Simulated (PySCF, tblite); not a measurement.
# C₃H₁₃NSeSi₃: geometry, infrared bands and NMR shifts

Aim: predict the infrared bands and NMR shifts of C₃H₁₃NSeSi₃ (`C=C[Si@@H]([Se][SiH3])N(C)[SiH3]`).

The runs use tblite 0.8.0 and PySCF 2.14.0, with density-fitted response routines of our own; the level of theory stands in each step. All values are computed, except where a source is named. Atoms are numbered from 0 throughout.

## (1) Starting geometry

21 atoms, charge 0, multiplicity 1; geometry from: force field or distance geometry start.

Bonds of the start (Å): C0–C1 1.33, C1–Si2 1.84, Si2–Se3 2.29, Se3–Si4 2.30, Si2–N5 1.80, N5–C6 1.46, N5–Si7 1.80, C0–H8 1.09, C0–H9 1.08, C1–H10 1.09, Si2–H11 1.48, Si4–H12 1.47, Si4–H13 1.46, Si4–H14 1.47, C6–H15 1.11, C6–H16 1.11, C6–H17 1.11, Si7–H18 1.47, Si7–H19 1.47, Si7–H20 1.48.

## (2) Relaxing the molecule with GFN2-xTB

What the job is given:

```
{"job": {"kind": "relax", "xc": "GFN2-xTB", "basis": "xTB"}, "charge": 0, "multiplicity": 1}
C      0.538900     3.055300     0.324400
C      0.238500     1.808400     0.663300
Si    -0.264800     0.554000    -0.589900
Se     1.414600     0.320100    -2.124500
Si     2.826100    -0.503200    -0.510400
N     -0.658200    -1.020200     0.195600
C     -0.953800    -2.026200    -0.824600
Si    -2.100000    -0.774600     1.239500
H      0.840600     3.770600     1.082600
H      0.461100     3.380300    -0.704800
H      0.315700     1.500000     1.710600
H     -1.470700     1.053100    -1.293600
H      2.249900    -1.718500     0.084000
H      3.025000     0.509100     0.529100
H      4.121400    -0.812500    -1.129000
H     -1.797600    -1.712800    -1.468400
H     -1.215800    -2.991700    -0.333400
H     -0.057700    -2.227600    -1.444800
H     -2.482600    -2.055000     1.862200
H     -1.806300     0.192200     2.306400
H     -3.233200    -0.283900     0.425400
```

Started as:

```
$ OMP_NUM_THREADS=1 python probes_run.py task.json out
```

This one command runs all jobs of the session in turn.

What it wrote:

```text
step      E/eV     max force
  0    -663.46640    1.659
  1    -663.55297    1.098
  2    -663.60679    0.587
  3    -663.63334    0.593
  4    -663.66038    0.468
  5    -663.68577    0.450
  6    -663.71967    0.555
  7    -663.74747    0.536
  8    -663.76853    0.390
  9    -663.78330    0.314
 10    -663.79464    0.322
 11    -663.80652    0.330
 12    -663.82340    0.310
 13    -663.84346    0.316
 14    -663.86057    0.278
 15    -663.87112    0.263
 16    -663.87917    0.219
 17    -663.88604    0.155
 18    -663.89099    0.134
 19    -663.89481    0.156
 20    -663.89842    0.161
 21    -663.90201    0.137
 22    -663.90478    0.121
 23    -663.90659    0.105
 24    -663.90799    0.078
 25    -663.90910    0.065
 26    -663.90979    0.057
 27    -663.91026    0.058
 28    -663.91077    0.061
 29    -663.91141    0.065
 30    -663.91215    0.074
 31    -663.91283    0.068
 32    -663.91337    0.053
 33    -663.91378    0.037
 34    -663.91413    0.037
 35    -663.91444    0.041
 36    -663.91477    0.040
 37    -663.91517    0.044
 38    -663.91567    0.051
 39    -663.91625    0.052
 40    -663.91685    0.054
 41    -663.91734    0.043
 42    -663.91773    0.040
 43    -663.91808    0.042
 44    -663.91844    0.035
 45    -663.91887    0.036
 46    -663.91935    0.048
 47    -663.91979    0.048
 48    -663.92017    0.048
 49    -663.92057    0.044
 50    -663.92105    0.051
 51    -663.92163    0.061
 52    -663.92219    0.052
 53    -663.92270    0.055
 54    -663.92328    0.051
 55    -663.92412    0.067
 56    -663.92533    0.105
 57    -663.92681    0.123
 58    -663.92837    0.103
 59    -663.92976    0.076
 60    -663.93076    0.066
 61    -663.93110    0.103
 62    -663.93210    0.076
 63    -663.93273    0.056
 64    -663.93393    0.058
 65    -663.93476    0.079
 66    -663.93594    0.073
 67    -663.93683    0.061
 68    -663.93761    0.063
 69    -663.93847    0.080
 70    -663.93845    0.154
 71    -663.94024    0.091
 72    -663.94108    0.070
 73    -663.94299    0.100
 74    -663.94361    0.089
 75    -663.94480    0.054
 76    -663.94536    0.052
 77    -663.94589    0.092
 78    -663.94645    0.091
 79    -663.94695    0.050
 80    -663.94729    0.037
 81    -663.94754    0.041
 82    -663.94792    0.056
 83    -663.94827    0.049
 84    -663.94857    0.035
 85    -663.94881    0.028
 86    -663.94904    0.031
 87    -663.94923    0.026
 88    -663.94934    0.024
 89    -663.94941    0.015
 90    -663.94948    0.021
 91    -663.94956    0.021
 92    -663.94962    0.016
 93    -663.94966    0.015
 94    -663.94970    0.014
 95    -663.94977    0.019
 96    -663.94986    0.026
 97    -663.94995    0.025
 98    -663.95003    0.018
 99    -663.95008    0.018
100    -663.95015    0.018
101    -663.95023    0.029
102    -663.95034    0.035
103    -663.95046    0.029
104    -663.95056    0.020
105    -663.95062    0.014
106    -663.95066    0.014
107    -663.95070    0.019
108    -663.95075    0.025
109    -663.95084    0.027
110    -663.95096    0.027
111    -663.95107    0.022
112    -663.95114    0.021
113    -663.95121    0.020
114    -663.95129    0.020
115    -663.95138    0.019
116    -663.95146    0.024
117    -663.95154    0.026
118    -663.95165    0.027
119    -663.95178    0.027
120    -663.95189    0.019
121    -663.95196    0.015
122    -663.95200    0.014
123    -663.95205    0.018
124    -663.95212    0.029
125    -663.95220    0.030
126    -663.95227    0.020
127    -663.95231    0.015
128    -663.95234    0.010
129    -663.95237    0.014
130    -663.95240    0.014
131    -663.95243    0.011
132    -663.95246    0.010
133    -663.95249    0.012
134    -663.95253    0.015
135    -663.95258    0.024
136    -663.95264    0.025
137    -663.95270    0.017
138    -663.95274    0.017
139    -663.95278    0.017
140    -663.95283    0.026
141    -663.95291    0.031
142    -663.95300    0.024
143    -663.95309    0.023
144    -663.95317    0.020
145    -663.95324    0.025
146    -663.95330    0.024
147    -663.95338    0.024
148    -663.95348    0.024
149    -663.95358    0.023
150    -663.95369    0.028
151    -663.95382    0.023
152    -663.95393    0.026
153    -663.95402    0.019
154    -663.95408    0.014
155    -663.95412    0.015
156    -663.95416    0.014
157    -663.95424    0.017
158    -663.95434    0.021
159    -663.95447    0.024
160    -663.95457    0.023
161    -663.95464    0.020
162    -663.95470    0.018
163    -663.95474    0.015
164    -663.95478    0.017
165    -663.95482    0.018
166    -663.95484    0.014
167    -663.95487    0.014
168    -663.95490    0.011
169    -663.95493    0.013
170    -663.95495    0.012
171    -663.95497    0.013
172    -663.95499    0.012
173    -663.95502    0.014
174    -663.95506    0.016
175    -663.95509    0.014
176    -663.95512    0.011
177    -663.95514    0.011
178    -663.95517    0.014
179    -663.95520    0.014
180    -663.95524    0.013
181    -663.95527    0.012
182    -663.95529    0.012
183    -663.95532    0.014
184    -663.95535    0.014
185    -663.95538    0.013
186    -663.95541    0.012
187    -663.95545    0.012
188    -663.95549    0.014
189    -663.95555    0.018
190    -663.95559    0.019
191    -663.95562    0.016
192    -663.95565    0.012
193    -663.95568    0.012
194    -663.95571    0.014
195    -663.95574    0.013
196    -663.95577    0.015
197    -663.95581    0.020
198    -663.95587    0.024
199    -663.95594    0.032
200    -663.95602    0.032
201    -663.95612    0.023
202    -663.95624    0.035
203    -663.95641    0.041
204    -663.95660    0.038
205    -663.95676    0.031
206    -663.95681    0.043
207    -663.95693    0.031
208    -663.95701    0.021
209    -663.95718    0.015
210    -663.95723    0.019
211    -663.95726    0.014
212    -663.95730    0.017
213    -663.95735    0.019
214    -663.95740    0.012
215    -663.95743    0.013
216    -663.95746    0.014
217    -663.95749    0.013
218    -663.95752    0.013
219    -663.95755    0.012
220    -663.95756    0.018
221    -663.95757    0.009
```

The steps of the relaxation: (not every step is listed)

| step | energy from step 0 (eV) | largest force (eV/Å) |
| --- | --- | --- |
| 0 | 0.0000 | 1.6586 |
| 1 | -0.0866 | 1.0980 |
| 2 | -0.1404 | 0.5868 |
| 3 | -0.1669 | 0.5929 |
| 4 | -0.1940 | 0.4683 |
| 5 | -0.2194 | 0.4501 |
| 6 | -0.2533 | 0.5548 |
| 7 | -0.2811 | 0.5365 |
| 8 | -0.3021 | 0.3905 |
| 28 | -0.4444 | 0.0614 |
| 48 | -0.4538 | 0.0479 |
| 68 | -0.4712 | 0.0632 |
| 88 | -0.4829 | 0.0238 |
| 108 | -0.4843 | 0.0252 |
| 128 | -0.4859 | 0.0104 |
| 148 | -0.4871 | 0.0240 |
| 168 | -0.4885 | 0.0114 |
| 188 | -0.4891 | 0.0143 |
| 208 | -0.4906 | 0.0206 |
| 216 | -0.4911 | 0.0144 |
| 217 | -0.4911 | 0.0135 |
| 218 | -0.4911 | 0.0132 |
| 219 | -0.4911 | 0.0123 |
| 220 | -0.4912 | 0.0184 |
| 221 | -0.4912 | 0.0092 |

Close pairs (by a distance rule), those that changed most:

| bond | before (Å) | after (Å) | change (Å) |
| --- | --- | --- | --- |
| Si2–N5 | 1.803 | 1.730 | -0.073 |
| N5–Si7 | 1.797 | 1.742 | -0.055 |
| C1–Si2 | 1.843 | 1.877 | +0.034 |
| Si2–Se3 | 2.287 | 2.313 | +0.026 |
| C6–H16 | 1.115 | 1.091 | -0.023 |
| Se3–Si4 | 2.297 | 2.277 | -0.020 |
| C6–H17 | 1.108 | 1.089 | -0.019 |
| Si2–H11 | 1.483 | 1.465 | -0.018 |

The next job starts from the end point, and lists it.

## (3) Infrared spectrum with GFN2-xTB

What the job is given:

```
{"job": {"kind": "ir", "xc": "GFN2-xTB", "basis": "xTB"}, "charge": 0, "multiplicity": 1}
C      0.187966     3.144917     0.553377
C      0.287830     1.827493     0.573042
Si    -0.256724     0.717691    -0.839613
Se     1.623655     0.082553    -2.027477
Si     2.874539    -0.802502    -0.343042
N     -1.011466    -0.689028    -0.172423
C     -1.065942    -1.903139    -0.962160
Si    -1.997098    -0.719673     1.263973
H      0.534427     3.767199     1.364733
H     -0.250443     3.664798    -0.282182
H      0.742154     1.347305     1.431407
H     -1.068952     1.402781    -1.848288
H      2.020824    -1.648075     0.487380
H      3.440492     0.287931     0.447509
H      3.908486    -1.573234    -1.020123
H     -2.049226    -2.033243    -1.420525
H     -0.865318    -2.771289    -0.332375
H     -0.322068    -1.876758    -1.757586
H     -1.477836    -1.793324     2.118030
H     -1.880149     0.595768     1.878104
H     -3.384069    -1.011228     0.887767
```

What it wrote:

```text
mode    cm-1     km/mol
  1      18.5      0.62
  2      33.7      1.43
  3      39.2      0.06
  4      67.6      0.32
  5      77.1      1.28
  6      87.1      1.24
  7     111.7      1.84
  8     124.3      1.13
  9     151.2      1.71
 10     160.3      2.10
 11     197.3      0.73
 12     241.5     11.24
 13     293.4      2.05
 14     316.1     12.87
 15     363.8     47.13
 16     371.9     34.04
 17     497.5     29.95
 18     514.1     37.18
 19     532.7     12.91
 20     559.1     25.51
 21     574.8     45.25
 22     591.2     18.75
 23     638.8    130.90
 24     667.7    366.10
 25     732.6     39.06
 26     744.3    214.47
 27     755.2     64.31
 28     757.4    671.39
 29     777.3    167.32
 30     788.9    240.37
 31     808.4    517.97
 32     919.5      6.11
 33     938.4    354.76
 34    1002.5      5.94
 35    1023.3     21.51
 36    1100.0      6.23
 37    1143.6     94.82
 38    1181.7    126.73
 39    1260.6      0.85
 40    1418.1      2.84
 41    1430.6      3.00
 42    1486.7      0.84
 43    1502.8      2.35
 44    1675.7     13.81
 45    2214.2    197.07
 46    2223.9    372.00
 47    2230.0    268.97
 48    2274.3    253.76
 49    2279.0    179.41
 50    2312.7    272.34
 51    2318.3    223.94
 52    2941.7     47.65
 53    2972.8     39.80
 54    2996.0     23.54
 55    3026.5     33.16
 56    3075.4     32.18
 57    3110.3     28.27
```

The strongest bands and the atoms that carry them (share of the mass-weighted mode):

```
cm⁻¹  km/mol                                   atoms
 668   366.1                      H11 78 %, Si2 12 %
 757   671.4  H19 31 %, H14 19 %, H13 16 %, H18 14 %
 808   518.0  H18 33 %, H20 30 %, H19 20 %, Si7 12 %
 938   354.8                       N5 48 %, H17 14 %
2224   372.0                      H11 79 %, H18 16 %
2230   269.0            H20 63 %, H18 25 %, H11 10 %
2274   253.8                      H13 73 %, H12 22 %
2313   272.3                                H19 96 %
```

## (4) Shielding tensors: PBE0/pcSseg-1

Settings changed since step 3:

```diff
@@ -1,2 +1,2 @@
-{"job": {"kind": "ir", "xc": "GFN2-xTB", "basis": "xTB"}, "charge": 0, "multiplicity": 1}
+{"job": {"kind": "nmr", "xc": "PBE0", "basis": "pcSseg-1"}, "charge": 0, "multiplicity": 1}
 C      0.187966     3.144917     0.553377
```

Method: GIAO PBE0/pcSseg-1 NMR shielding, non-relativistic, gas phase.

What it wrote:

```text
coarse grid: 79368 points
cycle   1  E = -3445.7432766656  dE = -4.639e-01  |g| = 7.859e-01  |ddm| = 4.280e+00
cycle   2  E = -3445.7221146061  dE =  2.116e-02  |g| = 6.588e-01  |ddm| = 1.014e+00
cycle   3  E = -3445.7930816099  dE = -7.097e-02  |g| = 2.402e-01  |ddm| = 7.641e-01
cycle   4  E = -3445.8049293042  dE = -1.185e-02  |g| = 4.923e-02  |ddm| = 2.475e-01
cycle   5  E = -3445.8054682871  dE = -5.390e-04  |g| = 1.454e-02  |ddm| = 6.136e-02
cycle   6  E = -3445.8055152297  dE = -4.694e-05  |g| = 3.639e-03  |ddm| = 1.519e-02
cycle   7  E = -3445.8055177793  dE = -2.550e-06  |g| = 1.696e-03  |ddm| = 3.892e-03
final grid: 163304 points
cycle   8  E = -3445.8055685717  dE =  1.178e-06  |g| = 2.837e-03  |ddm| = 4.608e-03
cycle   9  E = -3445.8055641454  dE =  4.426e-06  |g| = 4.984e-03  |ddm| = 6.003e-03
cycle  10  E = -3445.8055706405  dE = -6.495e-06  |g| = 2.329e-04  |ddm| = 3.902e-03
cycle  11  E = -3445.8055706519  dE = -1.140e-08  |g| = 2.623e-05  |ddm| = 2.259e-04
cycle  12  E = -3445.8055706521  dE = -1.337e-10  |g| = 1.084e-05  |ddm| = 3.431e-05
converged SCF energy = -3445.8055706521

GIAO shielding tensors (ppm)
atom      isotropic    diamagn.    paramagn.     s11        s22        s33       span
  0 C       45.519     253.079    -207.560    -80.808     48.204    169.161    249.969
  1 C       41.044     265.216    -224.172    -81.108     37.348    166.891    247.999
  2 Si     349.275     882.650    -533.375    286.579    347.308    413.939    127.360
  3 Se    2304.879    3006.154    -701.275   2104.263   2254.580   2555.793    451.530
  4 Si     417.702     880.486    -462.784    384.139    411.291    457.675     73.535
  5 N      254.849     331.505     -76.656    246.889    250.317    267.342     20.453
  6 C      153.224     243.124     -89.899    130.084    141.373    188.216     58.132
  7 Si     398.634     881.764    -483.130    347.791    374.735    473.376    125.585
  8 H       25.265      29.173      -3.908     21.499     24.687     29.609      8.110
  9 H       25.452      30.911      -5.459     20.949     24.756     30.652      9.703
 10 H       25.124      35.948     -10.824     20.327     26.079     28.966      8.640
 11 H       25.977      30.845      -4.868     21.441     24.351     32.140     10.698
 12 H       27.099      31.274      -4.175     22.169     26.904     32.223     10.054
 13 H       26.994      29.762      -2.768     22.532     24.714     33.737     11.205
 14 H       27.214      28.811      -1.597     22.743     24.544     34.354     11.611
 15 H       29.198      28.435       0.763     24.224     26.175     37.196     12.973
 16 H       29.209      29.899      -0.690     25.508     25.991     36.130     10.622
 17 H       27.638      30.262      -2.624     20.680     30.060     32.172     11.492
 18 H       27.122      30.615      -3.493     23.107     25.391     32.868      9.761
 19 H       26.947      31.291      -4.343     22.101     27.832     30.909      8.809
 20 H       27.086      29.582      -2.495     23.299     24.608     33.352     10.053
```

Run time: 2 min. Hardware: 1 thread of Arm Neoverse N1, shared host; peak memory 1.1 GiB.

Shifts follow as δ = σ(reference) − σ, with reference shieldings (ppm) from runs at the same level and on the same kind of geometry: 1H TMS 31.72, 13C TMS 186.9, 29Si TMS 349.2, 15N NH3 267.7, 77Se Me2Se 1758. The references are single molecules in the gas phase, so shifts against H2O, NH3, PH3, H3PO4 or CFCl3 are not on the usual liquid scales and can be off by tens of ppm. Atoms listed in one row are averaged.

```
        atoms                               environment  σ (ppm)  δ (ppm)
           C1                                 alkene CH     41.0    145.9
           C0                      terminal =CH2 carbon     45.5    141.4
           C6                 methyl carbon bonded to N    153.2     33.7
          H10                  hydrogen on an alkene CH    25.12     6.59
           H8        hydrogen on a terminal =CH2 carbon    25.26     6.45
           H9        hydrogen on a terminal =CH2 carbon    25.45     6.26
          H11  hydrogen on a silicon bonded to C, N, Se    25.98     5.74
H18, H19, H20         hydrogen on a silicon bonded to N    27.05     4.67
H12, H13, H14        hydrogen on a silicon bonded to Se    27.10     4.61
H15, H16, H17   hydrogen on a methyl carbon bonded to N    28.68     3.04
          Si2             silicon bonded to C, N, Se, H    349.3     -0.1
          Si7                  silicon bonded to N, 3 H    398.6    -49.5
          Si4                 silicon bonded to Se, 3 H    417.7    -68.5
          Se3                   selenium bonded to 2 Si     2305     -547
           N5                nitrogen bonded to C, 2 Si    254.8     12.9
```

The run also stored atomic charges by several schemes (e):

```
atoms  Mulliken    IAO  Hirshfeld  ESP fit
   C0     -0.14  -0.27      -0.08    -0.30
   C1     -0.52  -0.43      -0.14    -0.38
  Si2      1.00   0.90       0.35     0.46
  Se3     -0.64  -0.36      -0.14    -0.30
  Si4      0.49   0.49       0.27     0.28
   N5     -0.95  -0.77      -0.26    -0.30
   C6     -0.08  -0.30      -0.08    -0.18
  Si7      0.61   0.74       0.35     0.40
```

Mayer bond orders: C0–C1 1.99, C1–Si2 0.89, Si2–Se3 0.91, Se3–Si4 0.93, Si2–N5 0.92, N5–C6 0.94, N5–Si7 0.92.

## (5) Summary of results

| quantity | value |
| --- | --- |
| strongest single infrared mode (GFN2-xTB) | 757 cm⁻¹, 671 km/mol |
| zero-point energy (GFN2-xTB) | 89.6 kcal/mol |
| 13C shifts against TMS (PBE0/pcSseg-1) | 145.9, 141.4, 33.7 ppm |
| 1H shifts against TMS (PBE0/pcSseg-1, means over atoms taken as alike) | 6.59, 6.45, 6.26, 5.74, 4.67, 4.61, 3.04 ppm |
| 29Si shifts against TMS (PBE0/pcSseg-1) | -0.1, -49.5, -68.5 ppm |
| 77Se shifts against Me2Se (PBE0/pcSseg-1) | -547 ppm |
| 15N shifts against NH3 (PBE0/pcSseg-1) | 12.9 ppm |

In words: Over 221 steps the energy fell by 0.491 eV; of the close pairs, Si2–N5 changed most, 1.803 to 1.730 Å. All 57 modes are real, so the xTB geometry is a minimum. GFN2-xTB is a fitted tight-binding method: band positions and strengths are rough. Its intensities can rank the bands wrongly. C1 (alkene CH) lies farthest downfield among carbon, at 145.9 ppm; the olefinic region. H10 (hydrogen on an alkene CH) lies farthest downfield among hydrogen, at 6.59 ppm; olefinic region. At PBE0/pcSseg-1: The largest span, 452 ppm, is at Se3, where the paramagnetic term is -701 ppm. Spin-orbit coupling is left out, which matters for shieldings and couplings at and beside the heavy atoms.
